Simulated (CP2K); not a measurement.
# CH5BN2 (SMILES C=NBN): a chain of runs

Wanted: a structure relaxation (GFN2-xTB), then the harmonic vibrations of CH5BN2. 

The calculation is run with CP2K 2026.2.

4 further runs of the same task are left out: 2 that didn't finish, 2 set aside as unsound or not needed.

### 1 The molecule

CH5BN2: 9 atoms, total charge 0, spin state singlet. As SMILES, `C=NBN`. All atoms were displaced at random from a relaxed shape. The run starts from this shape.

Bond lengths: C1–N2 1.202 Å, N2–B3 1.403 Å, B3–N4 1.371 Å, C1–H5 1.077 Å, C1–H6 1.045 Å, B3–H7 1.196 Å, N4–H8 1.037 Å, N4–H9 1.056 Å. Angles: C1–N2–B3 155.5°, N2–B3–N4 121.2°, N2–C1–H5 121.6°, N2–C1–H6 124.2°, N2–B3–H7 118.8°, N4–B3–H7 119.3°, B3–N4–H8 126.2°, B3–N4–H9 122.8°, H5–C1–H6 114.1°, H8–N4–H9 110.4°.

### 2 A structure relaxation at GFN2-xTB (run 1)

The input, molecule.inp:

```
&global
    project_name molecule
    run_type GEO_OPT
    print_level LOW
&end global
! ionic moves
&motion
    &geo_opt
        optimizer LBFGS
        max_iter 100
        max_force 1.0E-04
        rms_force 6.7E-05
    &end geo_opt
    &print
        &trajectory
            &each
                geo_opt 1
            &end each
        &end trajectory
        &forces ON
            &each
                geo_opt 1
            &end each
        &end forces
        &restart OFF
        &end restart
        &restart_history OFF
        &end restart_history
    &end print
&end motion
&force_eval
    method Quickstep
    &dft
        charge 0
        multiplicity 1
        &qs
            method XTB
            eps_default 1.0E-10
            &xtb
                gfn_type TBLITE
                &tblite
                    method GFN2
                &end tblite
                check_atomic_charges F
            &end xtb
        &end qs
        ! isolated system
        &poisson
            periodic NONE
            poisson_solver ANALYTIC
        &end poisson
        ! SCF settings
        &scf
            scf_guess ATOMIC
            eps_scf 1.0E-07
            max_scf 150
            added_mos 8
            &diagonalization
                algorithm STANDARD
            &end diagonalization
            &mixing
                method DIRECT_P_MIXING
                alpha 0.4
            &end mixing
            &smear ON
                method FERMI_DIRAC
                electronic_temperature [K] 300
            &end smear
        &end scf
        ! extra output
        &print
            &moments
                periodic F
                reference COM
                max_moment 1
            &end moments
            &mulliken OFF
            &end mulliken
            &hirshfeld OFF
            &end hirshfeld
        &end print
    &end dft
    &subsys
        &cell
            abc [angstrom] 15.2 13.1 12.1
            periodic NONE
        &end cell
        &coord
            C     -1.769969     0.155936     0.455593
            N     -0.724458     0.218971    -0.133961
            B      0.647209     0.474901    -0.277183
            N      1.566392    -0.541524    -0.253799
            H     -2.692791    -0.061461    -0.054321
            H     -1.866786     0.247826     1.492363
            H      0.998209     1.573097    -0.594273
            H      2.554610    -0.480885    -0.563878
            H      1.305504    -1.543357    -0.047506
        &end coord
        &topology
            &center_coordinates
            &end center_coordinates
        &end topology
    &end subsys
&end force_eval
```

On the command line:

```
$ OMP_NUM_THREADS=1 cp2k.psmp -i molecule.inp -o molecule.out
```

Log:

```text
CP2K| version string:                                       CP2K version 2026.2
 CP2K| Input file name                                              molecule.inp

 GLOBAL| Basis set file name                                           BASIS_SET
 GLOBAL| Potential file name                                           POTENTIAL
 GLOBAL| Coordinate file name                                      __STD_INPUT__
 GLOBAL| Method name                                                        CP2K
 GLOBAL| Project name                                                   molecule
 GLOBAL| Run type                                                        GEO_OPT
 GLOBAL| FFT library                                                       FFTW3
 GLOBAL| Diagonalization library                                       ScaLAPACK
 GLOBAL| Global print level                                                  LOW
 GLOBAL| Total number of message passing processes                             1
 GLOBAL| Number of threads for this process                                    1
 GLOBAL| CPU model name                                                  UNKNOWN

 GENERATE|  Preliminary Number of Bonds generated:                             0
 GENERATE|  Achieved consistency in connectivity generation.

                  #####   #####        #     #   #     #       #
                 #     # #     #      #    ##### #     #   # #####  ####
                 #     # #           #       #   ###   #       #   #    #
                 #     #  #####     #        #   #  #  #   #   #   ######
                 #   # #       #   #         #   #   # #   #   #   #
                 #    #  #     #  #          #   #  #  # # #   #    #   #
                  #### #  #####  #           #   ###   ##  #   #     ###

                                   GFN2-xTB
                                 Version 0.0

 TOTAL NUMBERS AND MAXIMUM NUMBERS

  Total number of            - Atomic kinds:                                   4
                             - Atoms:                                          9
                             - Shell sets:                                    13
                             - Shells:                                        13
                             - Primitive Cartesian functions:                 47
                             - Cartesian basis functions:                     21
                             - Spherical basis functions:                     21

  Maximum angular momentum of the orbital basis functions:                     1

 SCF PARAMETERS         Density guess:                                    ATOMIC
                        --------------------------------------------------------
                        max_scf:                                             150
                        max_scf_history:                                       0
                        max_diis:                                              4
                        --------------------------------------------------------
                        eps_scf:                                        1.00E-07
                        eps_scf_history:                                0.00E+00
                        eps_diis:                                       1.00E-01
                        eps_eigval:                                     1.00E-05
                        --------------------------------------------------------
                        level_shift [a.u.]:                             0.000000
                        added MOs                                        10    0
                        --------------------------------------------------------
                        Mixing method:                           DIRECT_P_MIXING
                        --------------------------------------------------------
                        Smear method:                                FERMI_DIRAC
                        Electronic temperature [K]:                        300.0
                        Electronic temperature [a.u.]:                  9.50E-04
                        Accuracy threshold:                             1.00E-10
                        --------------------------------------------------------
                        No outer SCF

 *******************************************************************************
 ***                     STARTING GEOMETRY OPTIMIZATION                      ***
 ***                                 L-BFGS                                  ***
 *******************************************************************************

 L-BFGS| RUNNING THE L-BFGS-B CODE
 L-BFGS| Machine precision = 2.220D-16

 L-BFGS| N =           27    M =            5
 L-BFGS| This problem is unconstrained.

 L-BFGS| At X0         0 variables are exactly at the bounds

 --------------------------
 OPTIMIZATION STEP:      1
 --------------------------

 Extrapolation method: initial_guess

 Number of electrons:                                                         22
 Number of occupied orbitals:                                                 11
 Number of molecular orbitals:                                                21

 Number of orbital functions:                                                 21
 Number of independent orbital functions:                                     21

 SCF WAVEFUNCTION OPTIMIZATION

[... 24 lines left out ...]
  Self-consistent dispersion energy:                           -0.00351846072228
[... 59 lines left out ...]
  Total energy:                                               -11.29305846094302
[... 54 lines left out ...]
 TB_DIPOLE| Moment [a.u.]          -0.02018308      -0.29049125       0.13951937
[... 71 lines left out ...]
  Fermi energy:                                                -0.26957583081522
[... 72 lines left out ...]
  Repulsive potential energy:                                   0.18317400766014
[... 41 lines left out ...]
 OPT| Convergence limit for RMS gradient                            0.0000670000
[... 67 lines left out ...]
 OPT| Maximum step size is converged                                          NO
[... 59 lines left out ...]
 TB_DIPOLE| Moment [a.u.]           0.08284354      -0.31330688       0.10169348
[... 70 lines left out ...]
  Fermi energy:                                                -0.26702354018316
[... 71 lines left out ...]
  Repulsive potential energy:                                   0.18144318228758
[... 41 lines left out ...]
 OPT| Convergence limit for RMS gradient                            0.0000670000
[... 66 lines left out ...]
 OPT| Maximum step size is converged                                          NO
[... 58 lines left out ...]
 TB_DIPOLE| Moment [a.u.]           0.07332853      -0.31533848       0.10026546
[... 70 lines left out ...]
  Fermi energy:                                                -0.26642502957471
[... 71 lines left out ...]
  Repulsive potential energy:                                   0.18224126988708
[... 41 lines left out ...]
 OPT| Convergence limit for RMS gradient                            0.0000670000
[... 66 lines left out ...]
 OPT| Maximum step size is converged                                         YES
[... 59 lines left out ...]
 TB_DIPOLE| Moment [a.u.]           0.07695736      -0.31384615       0.10423205
[... 69 lines left out ...]
  Fermi energy:                                                -0.26646204444132
[... 71 lines left out ...]
  Repulsive potential energy:                                   0.18196323631933
[... 41 lines left out ...]
 OPT| Convergence limit for RMS gradient                            0.0000670000
[... 82 lines left out ...]
  Core Hamiltonian energy:                                    -12.01025778012317
[... 39 lines left out ...]
 OPT| Maximum gradient is converged                                           NO
[... 67 lines left out ...]
 OPT| Convergence limit for maximum step size                       0.0030000000
[... 58 lines left out ...]
 TB_DIPOLE| Ref. Point [Bohr]      14.43305970      12.41016791      10.47416877
[... 69 lines left out ...]
  Electronic entropic energy:                                  -0.00000000000000
[... 71 lines left out ...]
  Core Hamiltonian energy:                                    -12.01041943910243
[... 48 lines left out ...]
  Non-self consistent dispersion energy:                        0.00000085607241
[... 70 lines left out ...]
  *** SCF run converged in     9 steps ***
[... 40 lines left out ...]
 OPT| Convergence limit for maximum gradient                        0.0001000000
[... 62 lines left out ...]
 OPT| Total energy [hartree]                                      -11.7733353228
[... 63 lines left out ...]
 TB_DIPOLE| Dipole type                                             non-periodic
[... 68 lines left out ...]
  Non-self consistent dispersion energy:                        0.00000084904838
[... 70 lines left out ...]
  *** SCF run converged in     9 steps ***
[... 40 lines left out ...]
 OPT| Convergence limit for maximum gradient                        0.0001000000
[... 62 lines left out ...]
 OPT| Total energy [hartree]                                      -11.7733366998
[... 63 lines left out ...]
 TB_DIPOLE| Dipole type                                             non-periodic
[... 68 lines left out ...]
  Non-self consistent dispersion energy:                        0.00000084556694
[... 69 lines left out ...]
  *** SCF run converged in     8 steps ***
[... 40 lines left out ...]
 OPT| Convergence limit for maximum gradient                        0.0001000000
[... 62 lines left out ...]
 OPT| Total energy [hartree]                                      -11.7733374377
[... 63 lines left out ...]
 TB_DIPOLE| Dipole type                                             non-periodic
[... 67 lines left out ...]
  Non-self consistent dispersion energy:                        0.00000084176782
[... 1 line left out ...]
  Electronic entropic energy:                                  -0.00000000000000
  Fermi energy:                                                -0.26657808676231

  Total energy:                                               -11.77333758747968
  Total energy (extrapolated to T->0):                        -11.77333758747968

 TB_DIPOLE| Dipole type                                             non-periodic
 TB_DIPOLE| Ref. Point [Bohr]      14.43314275      12.40417448      10.47608082
 TB_DIPOLE| Moment [a.u.]           0.07977306      -0.30629181       0.10747627
 TB_DIPOLE| Moment [Debye]          0.20276287      -0.77851606       0.27317739
 TB_DIPOLE| Derivative [a.u.]       0.00000000       0.00000000       0.00000000

 ENERGY| Total FORCE_EVAL ( QS ) energy [hartree]            -11.773337587479679

 L-BFGS| At iterate   39    f= -1.17733D+01    |proj g|=  6.32800D-05

 OPT| **************************************************************************
 OPT| Step number                                                             39
 OPT| Optimization method                                                  LBFGS
 OPT| Total energy [hartree]                                      -11.7733375875
 OPT| Effective energy change [hartree]                            -0.0000001237
 OPT| Decrease in energy                                                     YES
 OPT| Used time [s]                                                        0.029
 OPT|
 OPT| Maximum step size                                             0.0007285432
 OPT| Convergence limit for maximum step size                       0.0030000000
 OPT| Maximum step size is converged                                         YES
 OPT|
 OPT| RMS step size                                                 0.0003254229
 OPT| Convergence limit for RMS step size                           0.0015000000
 OPT| RMS step size is converged                                             YES
 OPT|
 OPT| Maximum gradient                                              0.0000632800
 OPT| Convergence limit for maximum gradient                        0.0001000000
 OPT| Maximum gradient is converged                                          YES
 OPT|
 OPT| RMS gradient                                                  0.0000263892
 OPT| Convergence limit for RMS gradient                            0.0000670000
 OPT| RMS gradient is converged                                              YES
 OPT| **************************************************************************
 OPT| Estimated peak process memory after this step [MiB]                    140

 *******************************************************************************
 ***                    GEOMETRY OPTIMIZATION COMPLETED                      ***
 *******************************************************************************

 write_final_structure: Optimization converged, writing XYZ file gladly:
  molecule-FINAL-1_39.xyz

 write_final_structure: Optimization converged, writing CIF file gladly:
  molecule-FINAL-1_39.cif

 write_final_structure: Done!

                    Reevaluating energy at the minimum

 Extrapolation method: ASPC

 Number of electrons:                                                         22
 Number of occupied orbitals:                                                 11
 Number of molecular orbitals:                                                21

 Number of orbital functions:                                                 21
 Number of independent orbital functions:                                     21

 SCF WAVEFUNCTION OPTIMIZATION

  Step     Update method      Time    Convergence         Total energy    Change
  ------------------------------------------------------------------------------
     1 TBLite/Diag 0.40E+00    0.0     0.00000005       -11.7733375875 -1.18E+01

  *** SCF run converged in     1 steps ***

  Core Hamiltonian energy:                                    -12.01035507347871
  Repulsive potential energy:                                   0.18213545422604
  Electrostatic energy:                                         0.05836591670123
  Self-consistent dispersion energy:                           -0.00348472669607
  Non-self consistent dispersion energy:                        0.00000084176782
  Correction for halogen bonding:                               0.00000000000000
  Electronic entropic energy:                                  -0.00000000000000
  Fermi energy:                                                -0.26657809428899

  Total energy:                                               -11.77333758747969
  Total energy (extrapolated to T->0):                        -11.77333758747969

 TB_DIPOLE| Dipole type                                             non-periodic
 TB_DIPOLE| Ref. Point [Bohr]      14.43314275      12.40417448      10.47608082
 TB_DIPOLE| Moment [a.u.]           0.07977331      -0.30629169       0.10747615
 TB_DIPOLE| Moment [Debye]          0.20276352      -0.77851576       0.27317709
 TB_DIPOLE| Derivative [a.u.]       0.00000000       0.00000000       0.00000000

 ENERGY| Total FORCE_EVAL ( QS ) energy [hartree]            -11.773337587479693

 MEMORY| Estimated peak process memory [MiB]                                 140

 -------------------------------------------------------------------------------
 -                                                                             -
 -                                T I M I N G                                  -
 -                                                                             -
 -------------------------------------------------------------------------------
 SUBROUTINE                       CALLS  ASD         SELF TIME        TOTAL TIME
                                MAXIMUM       AVERAGE  MAXIMUM  AVERAGE  MAXIMUM
 CP2K                                 1  1.0    0.003    0.003    1.427    1.427
 cp_geo_opt                           1  2.0    0.000    0.000    1.418    1.418
 geoopt_lbfgs                         1  3.0    0.001    0.001    1.418    1.418
 cp_opt_gopt_step                    39  4.0    0.007    0.007    1.407    1.407
 cp_eval_at                          43  5.0    0.006    0.006    1.399    1.399
 qs_forces                           42  6.0    0.004    0.004    1.383    1.383
 qs_energies                         43  7.0    0.003    0.003    1.269    1.269
 scf_env_do_scf                      43  8.0    0.001    0.001    0.965    0.965
 scf_env_do_scf_inner_loop          412  9.0    0.118    0.118    0.962    0.962
 qs_scf_new_mos                     412 10.0    0.005    0.005    0.604    0.604
 cp_dbcsr_plus_fm_fm_t              497 11.8    0.006    0.006    0.404    0.404
 dbcsr_multiply_generic             697 13.0    0.024    0.024    0.378    0.378
 calculate_dm_sparse                455 11.0    0.003    0.003    0.373    0.373
 rebuild_ks_matrix                  454 10.7    0.001    0.001    0.203    0.203
 build_tblite_ks_matrix             454 11.7    0.185    0.185    0.202    0.202
 -------------------------------------------------------------------------------

 -------------------------------------------------------------------------------
```

Wall time 1.8 s (1 thread of Arm Neoverse N1, shared host); peak memory 0.14 GiB.

Step by step:

```csv
step,energy from the first frame kept (eV),largest force (eV/Å)
1,0.0000,2.2613
3,-0.0607,0.4050
5,-0.0694,0.1335
7,-0.0714,0.1590
9,-0.0718,0.0414
11,-0.0722,0.0580
13,-0.0724,0.0320
15,-0.0727,0.0785
17,-0.0728,0.0217
19,-0.0729,0.0178
21,-0.0729,0.0325
23,-0.0730,0.0143
25,-0.0730,0.0211
27,-0.0731,0.0214
29,-0.0731,0.0133
31,-0.0731,0.0072
33,-0.0731,0.0289
35,-0.0731,0.0073
37,-0.0732,0.0113
39,-0.0732,0.0038
40,-0.0732,0.0038
```

After the run. Bond lengths: C1–N2 1.236 Å, N2–B3 1.377 Å, B3–N4 1.402 Å, C1–H5 1.091 Å, C1–H6 1.096 Å, B3–H7 1.173 Å, N4–H8 1.003 Å, N4–H9 1.004 Å. Angles: C1–N2–B3 157.8°, N2–B3–N4 121.5°, N2–C1–H5 120.9°, N2–C1–H6 123.6°, N2–B3–H7 117.7°, N4–B3–H7 120.6°, B3–N4–H8 123.0°, B3–N4–H9 123.3°, H5–C1–H6 115.5°, H8–N4–H9 113.4°.

(Continued in part 2 of 2.)
